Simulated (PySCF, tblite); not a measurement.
# C₅H₈N₂Se: geometry, infrared bands and NMR shifts

Aim: predict the infrared bands and NMR shifts of C₅H₈N₂Se (`Cc1cn(C[SeH])cn1`).

The runs use tblite 0.8.0 and PySCF 2.14.0, with density-fitted response routines of our own; the level of theory stands in each step. All values are computed, except where a source is named. Atoms count from 0, in the outputs and in this text.

## 1. Starting geometry

16 atoms, charge 0, multiplicity 1; geometry from: force field or distance geometry start.

Bonds of the start (Å): C0–C1 1.51, C1–C2 1.38, C2–N3 1.36, N3–C4 1.47, C4–Se5 1.94, N3–C6 1.34, C6–N7 1.36, N7–C1 1.34, C0–H8 1.11, C0–H9 1.11, C0–H10 1.10, C2–H11 1.08, C4–H12 1.11, C4–H13 1.11, Se5–H14 1.54, C6–H15 1.07.

## 2. Optimising the geometry with GFN2-xTB

The job: settings as JSON, then the geometry in Å.

```
{"job": {"kind": "relax", "xc": "GFN2-xTB", "basis": "xTB"}, "charge": 0, "multiplicity": 1}
C      2.798500     0.123200     0.218600
C      1.351700     0.129200    -0.204400
C      0.356500    -0.603700     0.403400
N     -0.800300    -0.264100    -0.224100
C     -2.140600    -0.734600     0.135900
Se    -2.891900     0.388300     1.531100
C     -0.473700     0.658700    -1.141700
N      0.854100     0.933000    -1.147900
H      3.098500    -0.894400     0.546200
H      2.927300     0.836100     1.064000
H      3.427300     0.433900    -0.634600
H      0.433900    -1.296800     1.228300
H     -2.804100    -0.689200    -0.754400
H     -2.094300    -1.784500     0.483000
H     -2.855500     1.627900     0.615400
H     -1.195200     1.145900    -1.771200
```

Command:

```console
> OMP_NUM_THREADS=1 python probes_run.py task.json out
```

One launch serves the whole session: the jobs run in the order shown.

What it wrote:

```text
step      E/eV     max force
  0    -647.54514    2.678
  1    -647.72374    0.911
  2    -647.77393    0.492
  3    -647.79754    0.278
  4    -647.80236    0.191
  5    -647.80940    0.196
  6    -647.81577    0.252
  7    -647.82063    0.209
  8    -647.82414    0.148
  9    -647.82706    0.127
 10    -647.82970    0.127
 11    -647.83181    0.116
 12    -647.83355    0.099
 13    -647.83519    0.088
 14    -647.83659    0.076
 15    -647.83754    0.072
 16    -647.83816    0.064
 17    -647.83864    0.050
 18    -647.83901    0.044
 19    -647.83926    0.037
 20    -647.83943    0.036
 21    -647.83963    0.032
 22    -647.83986    0.041
 23    -647.84009    0.037
 24    -647.84028    0.036
 25    -647.84046    0.032
 26    -647.84065    0.038
 27    -647.84085    0.040
 28    -647.84102    0.037
 29    -647.84116    0.030
 30    -647.84128    0.026
 31    -647.84139    0.028
 32    -647.84148    0.020
 33    -647.84155    0.018
 34    -647.84160    0.020
 35    -647.84165    0.021
 36    -647.84170    0.018
 37    -647.84175    0.023
 38    -647.84180    0.026
 39    -647.84187    0.026
 40    -647.84196    0.027
 41    -647.84204    0.022
 42    -647.84209    0.015
 43    -647.84212    0.015
 44    -647.84216    0.015
 45    -647.84220    0.016
 46    -647.84224    0.016
 47    -647.84227    0.015
 48    -647.84231    0.018
 49    -647.84234    0.016
 50    -647.84237    0.012
 51    -647.84239    0.013
 52    -647.84242    0.013
 53    -647.84245    0.015
 54    -647.84250    0.015
 55    -647.84254    0.012
 56    -647.84256    0.012
 57    -647.84257    0.010
```

Relaxation path: (not every step is listed)

| step | energy from step 0 (eV) | largest force (eV/Å) |
| --- | --- | --- |
| 0 | 0.0000 | 2.6779 |
| 1 | -0.1786 | 0.9105 |
| 2 | -0.2288 | 0.4915 |
| 3 | -0.2524 | 0.2776 |
| 4 | -0.2572 | 0.1911 |
| 5 | -0.2643 | 0.1958 |
| 6 | -0.2706 | 0.2520 |
| 7 | -0.2755 | 0.2094 |
| 8 | -0.2790 | 0.1478 |
| 12 | -0.2884 | 0.0992 |
| 16 | -0.2930 | 0.0637 |
| 20 | -0.2943 | 0.0363 |
| 24 | -0.2951 | 0.0365 |
| 28 | -0.2959 | 0.0368 |
| 32 | -0.2963 | 0.0196 |
| 36 | -0.2966 | 0.0183 |
| 40 | -0.2968 | 0.0272 |
| 44 | -0.2970 | 0.0148 |
| 48 | -0.2972 | 0.0185 |
| 52 | -0.2973 | 0.0134 |
| 53 | -0.2973 | 0.0153 |
| 54 | -0.2974 | 0.0146 |
| 55 | -0.2974 | 0.0120 |
| 56 | -0.2974 | 0.0118 |
| 57 | -0.2974 | 0.0098 |

Close pairs (by a distance rule), those that changed most:

| bond | before (Å) | after (Å) | change (Å) |
| --- | --- | --- | --- |
| Se5–H14 | 1.542 | 1.445 | -0.096 |
| C4–Se5 | 1.942 | 2.014 | +0.072 |
| C6–N7 | 1.356 | 1.299 | -0.057 |
| N3–C4 | 1.465 | 1.409 | -0.057 |
| C1–N7 | 1.336 | 1.367 | +0.032 |
| C0–H9 | 1.113 | 1.090 | -0.023 |
| C0–H8 | 1.110 | 1.088 | -0.023 |
| C0–C1 | 1.507 | 1.487 | -0.020 |

The next job starts from the end point, and lists it.

## 3. Vibrational analysis with GFN2-xTB

The job: settings as JSON, then the geometry in Å.

```
{"job": {"kind": "ir", "xc": "GFN2-xTB", "basis": "xTB"}, "charge": 0, "multiplicity": 1}
C      2.812944     0.125903     0.195389
C      1.361002     0.112493    -0.124824
C      0.352829    -0.601057     0.459197
N     -0.801032    -0.257926    -0.202696
C     -2.104981    -0.712828     0.076063
Se    -3.026503     0.368421     1.503776
C     -0.433650     0.655139    -1.141560
N      0.843551     0.888733    -1.124415
H      3.138609    -0.854122     0.536523
H      3.021599     0.852888     0.980181
H      3.373332     0.411737    -0.690282
H      0.350390    -1.306400     1.264752
H     -2.733767    -0.660013    -0.814634
H     -2.092772    -1.730516     0.472033
H     -2.933880     1.613647     0.775836
H     -1.135272     1.102847    -1.817703
```

What it wrote:

```text
mode    cm-1     km/mol
  1       9.5      0.12
  2      45.3      2.75
  3      74.6      2.06
  4     153.9     18.79
  5     203.8      2.73
  6     259.4      5.54
  7     310.3      1.20
  8     377.2      1.29
  9     516.8      2.61
 10     595.3      4.26
 11     617.9      9.15
 12     644.0      6.77
 13     666.9      8.16
 14     743.3      4.63
 15     758.7     11.25
 16     790.4      2.78
 17     864.6     27.12
 18     988.7      1.20
 19    1015.5     25.39
 20    1026.6     10.18
 21    1037.7      9.26
 22    1108.9      6.17
 23    1135.5      9.39
 24    1166.5     17.90
 25    1199.9     84.58
 26    1314.7     55.88
 27    1374.6     35.70
 28    1394.7      3.97
 29    1401.3     12.31
 30    1420.0    150.45
 31    1464.7     10.17
 32    1478.5     11.44
 33    1493.9    137.10
 34    1580.9     30.88
 35    2060.6    375.86
 36    2961.2     10.42
 37    2965.9      5.20
 38    3000.6     24.25
 39    3033.4     26.59
 40    3056.2     11.79
 41    3161.9     13.51
 42    3177.2     11.26
```

The strongest bands and the atoms that carry them (share of the mass-weighted mode):

| cm⁻¹ | km/mol | atoms |
| --- | --- | --- |
| 865 | 27.1 | C4 29 %, H12 25 %, H13 23 %, H14 17 % |
| 1200 | 84.6 | H13 47 %, H12 36 %, C4 12 % |
| 1315 | 55.9 | C1 43 %, N7 21 %, N3 12 % |
| 1375 | 35.7 | N3 47 %, C6 16 % |
| 1420 | 150.4 | N3 49 %, C4 11 %, C2 10 % |
| 1494 | 137.1 | C6 46 %, N7 27 %, C1 11 % |
| 1581 | 30.9 | C1 53 %, C2 27 % |
| 2061 | 375.9 | H14 99 % |

## 4. Nuclear shieldings: PBE0/pcSseg-1

Same as in step 3 but for these lines:

```diff
@@ -1,2 +1,2 @@
-{"job": {"kind": "ir", "xc": "GFN2-xTB", "basis": "xTB"}, "charge": 0, "multiplicity": 1}
+{"job": {"kind": "nmr", "xc": "PBE0", "basis": "pcSseg-1"}, "charge": 0, "multiplicity": 1}
 C      2.812944     0.125903     0.195389
```

Level: GIAO PBE0/pcSseg-1 NMR shielding, non-relativistic, gas phase.

What it wrote:

```text
coarse grid: 63248 points
cycle   1  E = -2705.3976955443  dE =  4.062e-01  |g| = 7.801e-01  |ddm| = 3.830e+00
cycle   2  E = -2705.3109996904  dE =  8.670e-02  |g| = 8.503e-01  |ddm| = 1.296e+00
cycle   3  E = -2705.4336789083  dE = -1.227e-01  |g| = 3.605e-01  |ddm| = 1.059e+00
cycle   4  E = -2705.4615937849  dE = -2.791e-02  |g| = 6.407e-02  |ddm| = 3.110e-01
cycle   5  E = -2705.4622473382  dE = -6.536e-04  |g| = 2.250e-02  |ddm| = 7.112e-02
cycle   6  E = -2705.4623619291  dE = -1.146e-04  |g| = 6.769e-03  |ddm| = 2.450e-02
cycle   7  E = -2705.4623722832  dE = -1.035e-05  |g| = 1.212e-03  |ddm| = 6.474e-03
cycle   8  E = -2705.4623726558  dE = -3.726e-07  |g| = 3.867e-04  |ddm| = 1.680e-03
final grid: 134080 points
cycle   9  E = -2705.4624224712  dE =  1.819e-08  |g| = 5.868e-04  |ddm| = 1.625e-03
cycle  10  E = -2705.4624223505  dE =  1.206e-07  |g| = 9.405e-04  |ddm| = 1.510e-03
cycle  11  E = -2705.4624225487  dE = -1.982e-07  |g| = 8.920e-05  |ddm| = 9.406e-04
cycle  12  E = -2705.4624225505  dE = -1.809e-09  |g| = 1.580e-05  |ddm| = 8.154e-05
cycle  13  E = -2705.4624225506  dE = -7.185e-11  |g| = 3.382e-06  |ddm| = 1.743e-05
converged SCF energy = -2705.4624225506

GIAO shielding tensors (ppm)
atom      isotropic    diamagn.    paramagn.     s11        s22        s33       span
  0 C      170.600     245.351     -74.751    158.688    162.373    190.740     32.052
  1 C       40.298     263.228    -222.930    -32.319     30.708    122.505    154.824
  2 C       66.544     255.606    -189.063     -9.162     80.763    128.030    137.192
  3 N       64.058     335.380    -271.323    -29.849     59.108    162.914    192.763
  4 C      141.663     241.050     -99.387    108.978    144.169    171.844     62.866
  5 Se    1567.975    2997.863   -1429.889    932.515   1534.409   2237.000   1304.485
  6 C       48.930     254.271    -205.341    -21.304     63.374    104.721    126.024
  7 N      -48.204     333.347    -381.551   -254.381   -106.694    216.463    470.844
  8 H       29.482      28.552       0.930     24.453     28.784     35.209     10.756
  9 H       29.198      28.015       1.184     25.135     26.970     35.490     10.355
 10 H       29.176      27.727       1.449     24.354     27.985     35.189     10.834
 11 H       24.985      34.614      -9.629     21.984     24.160     28.810      6.826
 12 H       26.023      28.200      -2.177     19.467     26.585     32.017     12.550
 13 H       27.109      28.346      -1.237     21.204     27.000     33.124     11.919
 14 H       29.050      29.866      -0.816     20.518     27.435     39.197     18.679
 15 H       24.593      32.430      -7.837     20.864     24.931     27.984      7.120
```

Wall time 39 s (1 thread of Arm Neoverse V2, shared host); peak memory 0.83 GiB.

The references, computed at this level on geometries of the same kind, shield at (ppm): 1H TMS 31.72, 13C TMS 186.9, 15N NH3 267.7, 77Se Me2Se 1758. Their shielding less the atom's gives the shift. The references are single molecules in the gas phase, so shifts against H2O, NH3, PH3, H3PO4 or CFCl3 are not on the usual liquid scales and can be off by tens of ppm. Atoms listed in one row are averaged.

| atoms | environment | σ (ppm) | δ (ppm) |
| --- | --- | --- | --- |
| C1 | substituted aromatic carbon next to a ring nitrogen | 40.3 | 146.6 |
| C6 | aromatic CH between two ring heteroatoms | 48.9 | 138.0 |
| C2 | aromatic CH next to a ring nitrogen | 66.5 | 120.4 |
| C4 | sp3 CH2 bonded to N and Se | 141.7 | 45.3 |
| C0 | methyl carbon on an aromatic ring | 170.6 | 16.3 |
| H15 | hydrogen on an aromatic CH between two ring heteroatoms | 24.59 | 7.12 |
| H11 | hydrogen on an aromatic CH next to a ring nitrogen | 24.98 | 6.73 |
| H12, H13 | hydrogen on an sp3 CH2 bonded to N and Se | 26.57 | 5.15 |
| H14 | hydrogen on a selenium bonded to C | 29.05 | 2.67 |
| H8, H9, H10 | hydrogen on a methyl carbon on an aromatic ring | 29.29 | 2.43 |
| N7 | pyridine-type nitrogen of an azole | -48.2 | 315.9 |
| N3 | pyrrole-type ring nitrogen | 64.1 | 203.7 |
| Se5 | selenium bonded to C, H | 1568 | 190 |

The run also stored atomic charges by several schemes (e):

| atoms | Mulliken | IAO | Hirshfeld | ESP fit |
| --- | --- | --- | --- | --- |
| C0 | -0.13 | -0.43 | -0.12 | -0.58 |
| C1 | -0.14 | 0.08 | 0.02 | 0.78 |
| C2 | 0.14 | -0.16 | -0.05 | -0.92 |
| N3 | -0.56 | -0.08 | -0.02 | 0.39 |
| C4 | -0.06 | -0.25 | -0.02 | -0.55 |
| Se5 | -0.15 | -0.02 | -0.03 | -0.17 |
| C6 | 0.32 | 0.02 | 0.03 | 0.08 |
| N7 | -0.41 | -0.33 | -0.21 | -0.66 |

Mayer bond orders: C0–C1 1.07, C1–C2 1.52, C2–N3 1.08, N3–C4 0.95, C4–Se5 1.02, N3–C6 1.14, C6–N7 1.63, N7–C1 1.33.

Ring of atoms C1, C2, N3, C6, N7: NICS(0) -12.0, NICS(1) -10.5, NICS(1)zz -26.8 ppm (means of both faces).

## 5. Results

| quantity | value |
| --- | --- |
| strongest single infrared mode (GFN2-xTB) | 2061 cm⁻¹, 376 km/mol |
| zero-point energy (GFN2-xTB) | 75.3 kcal/mol |
| 13C shifts against TMS (PBE0/pcSseg-1) | 146.6, 138.0, 120.4, 45.3, 16.3 ppm |
| 1H shifts against TMS (PBE0/pcSseg-1, means over atoms taken as alike) | 7.12, 6.73, 5.15, 2.67, 2.43 ppm |
| 15N shifts against NH3 (PBE0/pcSseg-1) | 315.9, 203.7 ppm |
| 77Se shifts against Me2Se (PBE0/pcSseg-1) | 190 ppm |

In words: Relaxing lowered the energy by 0.297 eV in 57 steps; the close pair that moved most is Se5–H14, from 1.542 to 1.445 Å. No mode is imaginary among the 42: a minimum at this level. The strongest single mode, at 2061 cm⁻¹, moves mainly H14. Unscaled tight-binding wavenumbers are off by several per cent, some by more. Its intensities can rank the bands wrongly. At PBE0/pcSseg-1: The largest span, 1304 ppm, is at Se5, where the paramagnetic term is -1430 ppm. NICS(1)zz of -27 ppm above the planar ring from C1 marks a diatropic (aromatic) ring current. Spin-orbit coupling is left out, which matters for shieldings and couplings at and beside the heavy atoms.
